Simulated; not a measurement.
# Nb3Te2HC4: from a guess to a relaxed structure

Where does this trial cell of Nb3Te2HC4 go when cell and atoms are let free?

Program: an electronic-structure code. Level of theory: DFT PBE, scalar-relativistic, plane waves, PAW. These are calculated values, not measurements.

### Step 1. The system as given

Symmetry: P-4m2, No. 115, tetragonal system. Conventional cell: a = 3.969 Å, b = 3.969 Å, c = 10.680 Å, α = 90.00°, β = 90.00°, γ = 90.00°. Nb (site symmetry -4m2) has 4 C at 2.40 Å and 4 Nb at 2.81 Å and 4 Te at 3.35 Å in its first shell of neighbours. Nb (site symmetry -4m2) has 4 C at 2.37 Å and 4 H at 2.81 Å and 4 Te at 3.30 Å in its first shell of neighbours. Te (site symmetry 2mm) is surrounded by 8 C at 3.11 Å and 6 Nb at 3.30 to 3.35 Å and 2 H at 3.30 Å. H (site symmetry -4m2) is surrounded by 4 C at 2.37 Å. C (site symmetry 2mm) is surrounded by 2 Nb at 2.37 Å and 2 H at 2.37 Å. C (site symmetry 2mm) has 4 Nb at 2.40 Å in its first shell of neighbours.

Structure file:

```
CELL_PARAMETERS angstrom
3.96928 0.00000 0.00000
0.00000 3.96928 0.00000
0.00000 0.00000 10.68028
ATOMIC_POSITIONS crystal
Nb 0.00000 0.00000 0.50000
Nb 0.00000 0.00000 0.00000
Nb 0.50000 0.50000 0.50000
Te 0.50000 0.00000 0.75258
Te 0.00000 0.50000 0.24742
H 0.50000 0.50000 0.00000
C 0.00000 0.50000 0.87793
C 0.50000 0.00000 0.37345
C 0.50000 0.00000 0.12207
C 0.00000 0.50000 0.62655
```

A structure generator made this guess: species swapped into a database cell of Nd2Mn3FeGe4 (P-4m2, No. 115), with Te on the Nd sites, Nb on the Mn sites, H on the Fe sites and C on the Ge sites. The dimensions are guesses.

### Step 2. A first look at the guess

The input, input.yaml:

```yaml
crystal:
  lattice:
    - [3.9692781, 0.0, 0.0]
    - [0.0, 3.9692781, 0.0]
    - [0.0, 0.0, 10.68028375]
  atoms:
    - { symbol: Nb, position: [0.0, 0.0, 0.5] }
    - { symbol: Nb, position: [0.0, 0.0, 0.0] }
    - { symbol: Nb, position: [0.5, 0.5, 0.5] }
    - { symbol: Te, position: [0.5, 0.0, 0.75257999] }
    - { symbol: Te, position: [0.0, 0.5, 0.24742001] }
    - { symbol: H, position: [0.5, 0.5, 0.0] }
    - { symbol: C, position: [0.0, 0.5, 0.87792701] }
    - { symbol: C, position: [0.5, 0.0, 0.373445] }
    - { symbol: C, position: [0.5, 0.0, 0.12207299] }
    - { symbol: C, position: [0.0, 0.5, 0.626555] }
basis:
  ecutwfc: 420
kpoints:
  mp_grid: { grid: [4, 4, 2] }
hamiltonian:
  xc: pbe
scf:
  occupations: { method: gaussian, width: 0.1 }
  lower_state_search: "off"
output:
  forces: true
  stress: true
  eigenvalues: true
```

Run with:

```sh
$ dft run input.yaml --threads 1 --pin off --max-ram 2560MiB --backend cpu --events-out ev --progress --plain --runs-dir out
```

Log, shortened:

```text
[...]
SCF converged after 7 iterations
Free energy (F): -28622.027479 eV
[...]
E sigma→0 (E₀):  -28622.009980 eV
Entropy (-TS):   -0.034997 eV (-3.500 meV/atom)
Fermi energy:    10.776801 eV
[...]
--- Forces (eV/Å), atoms counted from 1 ---
  atom   1  Nb    -0.00000000     0.00000000     0.00000000
  atom   2  Nb     0.00000000     0.00000000     0.00000000
  atom   3  Nb    -0.00000000     0.00000000     0.00000000
  atom   4  Te    -0.00000000     0.00000000    -0.24423853
  atom   5  Te     0.00000000     0.00000000     0.24423853
  atom   6  H     -0.00000000     0.00000000     0.00000000
  atom   7  C     -0.00000000     0.00000000     1.85771071
  atom   8  C     -0.00000000     0.00000000     3.35075755
[...]
--- Stress (GPa, compression-positive) ---
      -13.904096       0.000000      -0.000000
        0.000000     -13.904096       0.000000
       -0.000000       0.000000     -28.455748
  P = ⅓ Tr σ = -18.7546 GPa (-187.546 kbar)
--- Band table (eV; the first three rows and the last of 12) ---
[...]
```

Run time: 4.4 s. Hardware: 1 thread of INTEL XEON PLATINUM 8581C at 2.10GHz (Emerald Rapids), shared host; peak memory 0.44 GiB.

From the probe: pressure -18.8 GPa, largest force 3.35 eV/Å, gap on this mesh none (metal). A cheap, loose relaxation comes first.

### Step 3. Rough relaxation on the coarse mesh

input.yaml, as its differences from that of step 2:

```diff
@@ -29 +29,6 @@
   eigenvalues: true
+relax:
+  adjacent_minimum: "off"
+  f_tol: 0.04
+  max_steps: 70
+  cell: { stress_tol: 0.4 }
```

Run with:

```sh
$ dft run input.yaml --threads 1 --pin off --max-ram 2560MiB --backend cpu --events-out ev --progress --plain --runs-dir out
```

Log:

```text
Warning: RAYON_NUM_THREADS=1 ignored (pool sized by the plan → 1); use --threads N
Engine: dft, x86_64-unknown-linux-gnu
Pseudopotentials: kind: paw
Pseudopotential: Nb, paw, valence charge 13, recommended cutoff 420 eV (normal), Nb.paw
Pseudopotential: Te, paw, valence charge 16, recommended cutoff 420 eV (normal), Te.paw
Pseudopotential: H, paw, valence charge 1, recommended cutoff 420 eV (normal), H.paw
Pseudopotential: C, paw, valence charge 4, recommended cutoff 420 eV (normal), C.paw
Functional definition: PBE
  parameter kappa = 0.804
  parameter beta = 0.06672455060314922
  exchange = pbe_x(kappa = kappa, mu = beta*pi^2/3)
  correlation = pbe_c(beta = beta)
Crystal: 10 atoms, lattice volume = 168.270 Å³
Basis set: ecut = 420 eV, 3291 PW (Γ), exchange–correlation on 54×54×144 points (8 copies of the dense FFT grid, shifted against one another)
Bands: 54, of which v1, the nominal top of the filled ones, is band 44 counted from 1 (43 counted from 0)
Symmetry: 8 space group operations
Space group: P-4m2 (ITA 115), of the structure as read, at distance tolerance 5.5e-5 Å
k-points: 12 of 32
Non-local potential: Nb, projectors of the file, l = 0: 3, l = 1: 2, l = 2: 2, l = 3: 1
Non-local potential: Te, projectors of the file, l = 0: 2, l = 1: 2, l = 2: 2, l = 3: 2
Non-local potential: H, projectors of the file, l = 0: 2, l = 1: 1
Non-local potential: C, projectors of the file, l = 0: 2, l = 1: 2, l = 2: 1
PAW form: soft (Blöchl's): semilocal exchange-correlation on the pseudo side does not see the compensation charge
PAW one-centre angular grid: Nb, 590 points (default); XC on 64 Gauss nodes
PAW one-centre angular grid: Te, 590 points (default); XC on 64 Gauss nodes
PAW one-centre angular grid: H, 110 points (default); XC on 64 Gauss nodes
PAW one-centre angular grid: C, 110 points (default); XC on 64 Gauss nodes
Initial density: superposition of atomic densities (neutral atoms: chi_scale 0, normalization atom), corrected by the library's trained network
Initial wavefunctions: pseudopotential atomic-orbital guess
Functional: x = pbe(κ = 0.804, μ = 0.2195149727645171), c = pbe(β = 0.06672455060314922)
SCF iter   1: F=—  HF=-28622.078090 eV  |F-HF|=—  |Δ(HF+E_count)|=         —  Δρ=8.80e-3  dr2=1.11e0  ethr=1.77e-3  ⟨swp⟩=6.2  Hψ=2418  notcnv=0
preconditioner: auto → Kerker (q_TF=auto, 2.449 Å⁻¹)  [metal: Δε(μ)=0.042 eV  Ē_g=5.839 eV  σ=0.100 eV  W_gap=0.22  n_scr=48 (ndim 8)  ℏωp=19.0 eV  f_vac=0.000  D(μ)=7.14/eV (n_scr^D=56)]
SCF iter   2: F=—  HF=-28622.044527 eV  |F-HF|=—  |Δ(HF+E_count)|=   3.36e-2  Δρ=4.57e-3  dr2=3.54e-1  ethr=1.26e-3  ⟨swp⟩=1.2  Hψ=758  notcnv=0
SCF iter   3: F=—  HF=-28622.027668 eV  |F-HF|=—  |Δ(HF+E_count)|=   1.69e-2  Δρ=7.04e-4  dr2=3.96e-3  ethr=4.02e-4  ⟨swp⟩=1.3  Hψ=626  notcnv=0
SCF iter   4: F=—  HF=-28622.027410 eV  |F-HF|=—  |Δ(HF+E_count)|=   2.58e-4  Δρ=2.34e-4  dr2=1.52e-4  ethr=4.50e-6  ⟨swp⟩=2.0  Hψ=788  notcnv=0
SCF iter   5: F=—  HF=-28622.027398 eV  |F-HF|=—  |Δ(HF+E_count)|=   1.26e-5  Δρ=8.93e-5  dr2=2.65e-5  ethr=1.73e-7  ⟨swp⟩=2.0  Hψ=1111  notcnv=0
SCF iter   6: F=—  HF=-28622.027479 eV  |F-HF|=—  |Δ(HF+E_count)|=   8.10e-5  Δρ=2.01e-5  dr2=8.65e-7  ethr=3.01e-8  ⟨swp⟩=2.6  Hψ=856  notcnv=0  defer=7
SCF iter   7: F=-28622.027479 eV  HF=-28622.027479 eV  |F-HF|=1.43e-8  |Δ(HF+E_count)|=   2.03e-7  Δρ=5.61e-6  dr2=5.39e-8  ethr=1.14e-10  ⟨swp⟩=10.9  Hψ=2837  notcnv=0
SCF 1 converged in 7 iterations: F = -28622.027479 eV  dr2 = 5.39e-8
relax step   1: F+E_penalty+E_count = -28622.02747887 eV  Δ(F+E_penalty+E_count) = +0.000e0 eV  max|allowed force component| = 3.351e0 eV/Å  Δτ_max = 0.0000 Å  P = -18.755 GPa  Ω = 168.270 Å³  (7 SCF iters, dr2 threshold 1.00e-7 eV, accepted)
[... from here on, the SCF cycles and remarks between the steps are left out ...]
relax step   2: F+E_penalty+E_count = -28624.79771620 eV  Δ(F+E_penalty+E_count) = -2.770e0 eV  max|allowed force component| = 2.889e0 eV/Å  Δτ_max = 0.1353 Å  P = -9.305 GPa  Ω = 154.095 Å³  energy of the carried Pulay correction = +1.229e-2 eV  (7 SCF iters, dr2 threshold 1.00e-6 eV, accepted)
relax step   3: F+E_penalty+E_count = -28626.64904020 eV  Δ(F+E_penalty+E_count) = -1.851e0 eV  max|allowed force component| = 1.624e0 eV/Å  Δτ_max = 0.1922 Å  P = +0.666 GPa  Ω = 148.028 Å³  energy of the carried Pulay correction = +1.788e-2 eV  (6 SCF iters, dr2 threshold 1.00e-6 eV, accepted)
relax step   4: F+E_penalty+E_count = -28627.71710618 eV  Δ(F+E_penalty+E_count) = -1.068e0 eV  max|allowed force component| = 8.414e-1 eV/Å  Δτ_max = 0.1951 Å  P = +2.977 GPa  Ω = 151.258 Å³  energy of the carried Pulay correction = +1.488e-2 eV  (7 SCF iters, dr2 threshold 1.00e-6 eV, accepted)
relax step   5: F+E_penalty+E_count = -28628.32609654 eV  Δ(F+E_penalty+E_count) = -6.090e-1 eV  max|allowed force component| = 5.117e-1 eV/Å  Δτ_max = 0.1947 Å  P = +0.403 GPa  Ω = 159.113 Å³  energy of the carried Pulay correction = +7.816e-3 eV  (6 SCF iters, dr2 threshold 1.00e-6 eV, accepted)
relax step   6: F+E_penalty+E_count = -28628.42517015 eV  Δ(F+E_penalty+E_count) = -9.907e-2 eV  max|allowed force component| = 3.746e-1 eV/Å  Δτ_max = 0.1953 Å  P = -0.101 GPa  Ω = 164.590 Å³  energy of the carried Pulay correction = +3.089e-3 eV  (7 SCF iters, dr2 threshold 1.00e-6 eV, accepted)
relax step   7: F+E_penalty+E_count = -28628.45288587 eV  Δ(F+E_penalty+E_count) = -2.772e-2 eV  max|allowed force component| = 2.011e-1 eV/Å  Δτ_max = 0.0501 Å  P = -0.496 GPa  Ω = 164.450 Å³  energy of the carried Pulay correction = +3.208e-3 eV  (6 SCF iters, dr2 threshold 1.00e-6 eV, accepted)
relax step   8: F+E_penalty+E_count = -28628.48803734 eV  Δ(F+E_penalty+E_count) = -3.515e-2 eV  max|allowed force component| = 1.286e-1 eV/Å  Δτ_max = 0.0872 Å  P = -0.639 GPa  Ω = 163.524 Å³  energy of the carried Pulay correction = +3.996e-3 eV  (6 SCF iters, dr2 threshold 1.00e-6 eV, accepted)
relax step   9: F+E_penalty+E_count = -28628.50191835 eV  Δ(F+E_penalty+E_count) = -1.388e-2 eV  max|allowed force component| = 4.845e-2 eV/Å  Δτ_max = 0.0715 Å  P = +0.142 GPa  Ω = 162.865 Å³  energy of the carried Pulay correction = +4.560e-3 eV  (7 SCF iters, dr2 threshold 1.00e-6 eV, accepted)
relax step  10: F+E_penalty+E_count = -28628.50580097 eV  Δ(F+E_penalty+E_count) = -3.883e-3 eV  max|allowed force component| = 3.778e-2 eV/Å  Δτ_max = 0.0404 Å  P = -0.118 GPa  Ω = 163.576 Å³  energy of the carried Pulay correction = +3.952e-3 eV  (8 SCF iters, dr2 threshold 1.47e-7 eV, accepted)
relax step  11: F+E_penalty+E_count = -28628.49845879 eV  Δ(F+E_penalty+E_count) = +7.342e-3 eV  max|allowed force component| = 3.863e-1 eV/Å  Δτ_max = 0.1909 Å  P = +0.312 GPa  Ω = 165.070 Å³  energy of the carried Pulay correction = +2.682e-3 eV  (10 SCF iters, rejected (line search))
relax step  12: F+E_penalty+E_count = -28628.50746590 eV  Δ(F+E_penalty+E_count) = -1.665e-3 eV  max|allowed force component| = 6.053e-2 eV/Å  Δτ_max = 0.0177 Å  P = -0.090 GPa  Ω = 163.924 Å³  energy of the carried Pulay correction = +3.655e-3 eV  (11 SCF iters, accepted)
relax step  13: F+E_penalty+E_count = -28628.51108871 eV  Δ(F+E_penalty+E_count) = -3.623e-3 eV  max|allowed force component| = 9.026e-2 eV/Å  Δτ_max = 0.0239 Å  P = -0.084 GPa  Ω = 164.218 Å³  energy of the carried Pulay correction = +3.405e-3 eV  (8 SCF iters, dr2 threshold 2.29e-7 eV, accepted)
relax step  14: F+E_penalty+E_count = -28628.53504308 eV  Δ(F+E_penalty+E_count) = -2.395e-2 eV  max|allowed force component| = 1.164e-1 eV/Å  Δτ_max = 0.0779 Å  P = -0.132 GPa  Ω = 165.796 Å³  energy of the carried Pulay correction = +2.069e-3 eV  (8 SCF iters, dr2 threshold 5.09e-7 eV, accepted)
relax step  15: F+E_penalty+E_count = -28628.21133554 eV  Δ(F+E_penalty+E_count) = +3.237e-1 eV  max|allowed force component| = 1.934e0 eV/Å  Δτ_max = 0.1947 Å  P = +1.950 GPa  Ω = 168.967 Å³  energy of the carried Pulay correction = -5.780e-4 eV  (8 SCF iters, dr2 threshold 8.47e-7 eV, rejected (line search))
relax step  16: F+E_penalty+E_count = -28628.54055501 eV  Δ(F+E_penalty+E_count) = -5.512e-3 eV  max|allowed force component| = 8.312e-2 eV/Å  Δτ_max = 0.0647 Å  P = -0.160 GPa  Ω = 168.319 Å³  energy of the carried Pulay correction = -4.079e-5 eV  (10 SCF iters, accepted)
relax step  17: F+E_penalty+E_count = -28628.54041661 eV  Δ(F+E_penalty+E_count) = +1.384e-4 eV  max|allowed force component| = 1.044e-1 eV/Å  Δτ_max = 0.0373 Å  P = -0.058 GPa  Ω = 168.546 Å³  energy of the carried Pulay correction = -2.289e-4 eV  (6 SCF iters, dr2 threshold 4.32e-7 eV, accepted)
relax step  18: F+E_penalty+E_count = -28628.54341544 eV  Δ(F+E_penalty+E_count) = -2.999e-3 eV  max|allowed force component| = 5.220e-2 eV/Å  Δτ_max = 0.0451 Å  P = -0.102 GPa  Ω = 167.534 Å³  energy of the carried Pulay correction = +6.125e-4 eV  (6 SCF iters, dr2 threshold 6.81e-7 eV, accepted)
relax step  19: F+E_penalty+E_count = -28628.54414604 eV  Δ(F+E_penalty+E_count) = -7.306e-4 eV  max|allowed force component| = 3.083e-3 eV/Å  Δτ_max = 0.0104 Å  P = +0.052 GPa  Ω = 167.657 Å³  energy of the carried Pulay correction = +5.093e-4 eV  (6 SCF iters, dr2 threshold 1.70e-7 eV, accepted)
relax step  20: F+E_penalty+E_count = -28628.56007282 eV  Δ(F+E_penalty+E_count) = -1.593e-2 eV  max|allowed force component| = 2.298e-3 eV/Å  Δτ_max = 0.0000 Å  P = +0.163 GPa  Ω = 167.657 Å³  stress off target by 2.52e-1 GPa  SCF on the basis re-selected at this cell (its energy is not comparable with the rows above)  (6 SCF iters)
basis re-selected at this cell: Δ(F+E_penalty+E_count) = -1.593e-2 eV, ΔP = +0.110 GPa vs the last step (what re-selecting the basis moved, of the pressure what is left beyond the Pulay correction that the steps carried, after the strain that the cell walked since its last selection, with what the two solves' SCF thresholds leave and, on support functions, any second-order correction that the steps lacked; it is no measure of the basis error at this ecutwfc). The dense FFT grid was sized anew with the basis: this SCF ran on 30×30×64 points, the steps before it on 27×27×72, so part of this shift can come from that change (see relax.cell in the input reference). This SCF's stress stands 2.52e-1 GPa from its target on what of the cell is left free (relax.cell.stress_tol is 4.00e-1 GPa) and its largest allowed force component is 2.30e-3 eV/Å (relax.f_tol is 4.00e-2 eV/Å): within both
SCF converged after 6 iterations
Free energy (F): -28628.560073 eV
Harris-Foulkes:  -28628.560073 eV  (|F-HF|=2.20e-9)
Internal energy: -28628.518032 eV  (E = F + TS)
E sigma→0 (E₀):  -28628.539053 eV
Entropy (-TS):   -0.042041 eV (-4.204 meV/atom)
Fermi energy:    10.716492 eV
--- Per-component energies (eV) ---
  E_band       = -916.376094
  E_kinetic    = 1891.692977
  E_local      = -6138.485752  (includes V_loc(G=0)·N_el)
  E_nonlocal   = -155.609709
  E_hartree    = 2838.749880
  E_xc         = -970.534719
  E_vxc        = -1088.967241  (∫ρ·V_xc dr)
  E_paw        = -18936.763311  (= ΣΔE_a)
  E_vpaw       = -1102.505215  (= ΣTr[D̂ρ^β])
  E_aug_tail   = -0.001173  (compensation charges beyond the density's cutoff)
  E_ewald      = -7157.566224
  E_smearing   = -0.042041  (= −TS)
  E_closure    = 0.000000  (closes the sum)
  Σ components = -28628.560073   (vs F -28628.560073, Δ=0.00e0)
--- Forces (eV/Å), atoms counted from 1 ---
  atom   1  Nb     0.00000000     0.00000000    -0.00000000
  atom   2  Nb    -0.00000000    -0.00000000     0.00000000
  atom   3  Nb    -0.00000000    -0.00000000     0.00000000
  atom   4  Te    -0.00000000    -0.00000000    -0.00017100
  atom   5  Te    -0.00000000    -0.00000000     0.00017100
  atom   6  H      0.00000000     0.00000000    -0.00000000
  atom   7  C     -0.00000000    -0.00000000    -0.00120130
  atom   8  C     -0.00000000    -0.00000000    -0.00229788
  atom   9  C     -0.00000000    -0.00000000     0.00120130
  atom  10  C     -0.00000000    -0.00000000     0.00229788
  max |Σ_I F_I| component: 3.05e-16 eV/Å
--- Stress (GPa, compression-positive) ---
        0.252088       0.000000      -0.000000
        0.000000       0.252088       0.000000
       -0.000000       0.000000      -0.016326
  P = ⅓ Tr σ = 0.1626 GPa (1.626 kbar)
--- Band table (eV; the first three rows and the last of 12) ---
  k-point 0: bands = ["-44.6280", "-44.4835", "-44.3016", "-26.6131", "-26.6130", "-26.5888", "-26.5888", "-26.5623", "-26.5623", "-26.4617", "-26.4610", "-26.4564", "-26.4564", "-20.9350", "-20.9350", "-20.8943", "-20.7370", "-20.4882", "-20.4542", "-20.4542", "-20.3154", "-20.3154", "-2.5258", "-1.4609", "-0.8904", "-0.1218", "1.1930", "1.3237", "6.2880", "7.5233", "7.5233", "7.7157", "7.9440", "7.9440", "8.0505", "8.8344", "8.9901", "8.9901", "9.1389", "9.1389", "9.5810", "9.7736", "10.2468", "10.8596", "10.8596", "11.0877", "11.1573", "11.1573", "11.5201", "12.6723", "12.6723", "13.1183", "13.1248", "13.2141"]
[... 3 lines left out ...]
--- Relaxed structure (19 steps of the walk, 17 accepted, 1 SCFs on fresh bases) ---
  F+E_penalty+E_count = -28628.56007282 eV   max|allowed force component| = 2.298e-3 eV/Å   (the final SCF, on the basis selected at the relaxed cell)
  cell:  # Å, volume = 167.6573 Å³
    - [4.206305678290958, 5.538728228801239e-34, 2.942449371550658e-34]
    - [5.538728228801239e-34, 4.206305678290958, 0.0]
    - [7.917357619303673e-34, 0.0, 9.475909479605821]
  atoms:
    - { symbol: Nb, position: [-1.5736696497644403e-33, 1.235413821472327e-83, 0.49999999999999994] }
    - { symbol: Nb, position: [-1.388683671760624e-33, 3.2935059254641843e-83, -3.7560313303439773e-19] }
    - { symbol: Nb, position: [0.5, 0.5, 0.49999999999999994] }
    - { symbol: Te, position: [0.5, 1.9256104541590373e-68, 0.7769262186502752] }
    - { symbol: Te, position: [8.3418062130164e-34, 0.5, 0.2230737813497247] }
    - { symbol: H, position: [0.5, 0.5, -3.7560313303439773e-19] }
    - { symbol: C, position: [9.879540062135836e-33, 0.5, 0.9785865971344785] }
    - { symbol: C, position: [0.5, 1.1238976734188185e-68, 0.45345909276363316] }
    - { symbol: C, position: [0.5, 5.307308651341569e-70, 0.021413402865521337] }
    - { symbol: C, position: [-2.8458273181677407e-33, 0.5, 0.5465409072363668] }
```

It took 2.1 min on 1 thread of INTEL XEON PLATINUM 8581C at 2.10GHz (Emerald Rapids), shared host; peak memory 0.47 GiB.

Relaxation path:

```
step  energy from step 1 (eV/cell)  largest force component (eV/Å)  pressure (GPa)  volume (Å³)
   1                        0.0000                          3.3508          -18.75       168.27
   2                       -2.7702                          2.8888           -9.30       154.09
   3                       -4.6216                          1.6240            0.67       148.03
   4                       -5.6896                          0.8414            2.98       151.26
   5                       -6.2986                          0.5117            0.40       159.11
   6                       -6.3977                          0.3746           -0.10       164.59
   7                       -6.4254                          0.2011           -0.50       164.45
   8                       -6.4606                          0.1286           -0.64       163.52
   9                       -6.4744                          0.0485            0.14       162.87
  10                       -6.4783                          0.0378           -0.12       163.58
  11                       -6.4710                          0.3863            0.31       165.07
  12                       -6.4800                          0.0605           -0.09       163.92
  13                       -6.4836                          0.0903           -0.08       164.22
  14                       -6.5076                          0.1164           -0.13       165.80
  15                       -6.1839                          1.9344            1.95       168.97
  16                       -6.5131                          0.0831           -0.16       168.32
  17                       -6.5129                          0.1044           -0.06       168.55
  18                       -6.5159                          0.0522           -0.10       167.53
  19                       -6.5167                          0.0031            0.05       167.66
  20                       -6.5326                          0.0023            0.16       167.66
```

Step 1 is the start. Step 20 repeats the geometry before it on a plane-wave basis chosen anew for that cell, so its energy need not be comparable with the rows above. Steps 11, 15 were tried and not accepted.

|  | before | after | change |
| --- | --- | --- | --- |
| a (Å) | 3.969 | 4.206 | +6.0 % |
| b (Å) | 3.969 | 4.206 | +6.0 % |
| c (Å) | 10.680 | 9.476 | -11.3 % |
| volume (Å³/atom) | 16.83 | 16.77 | -0.4 % |
| shortest distance (Å) | 2.375 | 2.113 | -11.0 % |
| space group (0.01 Å) | P-4m2 | P-4m2 | same |

The run keeps the 8 symmetry operations of the start, so it could not have lowered the symmetry.

[end of part 1 of 3]
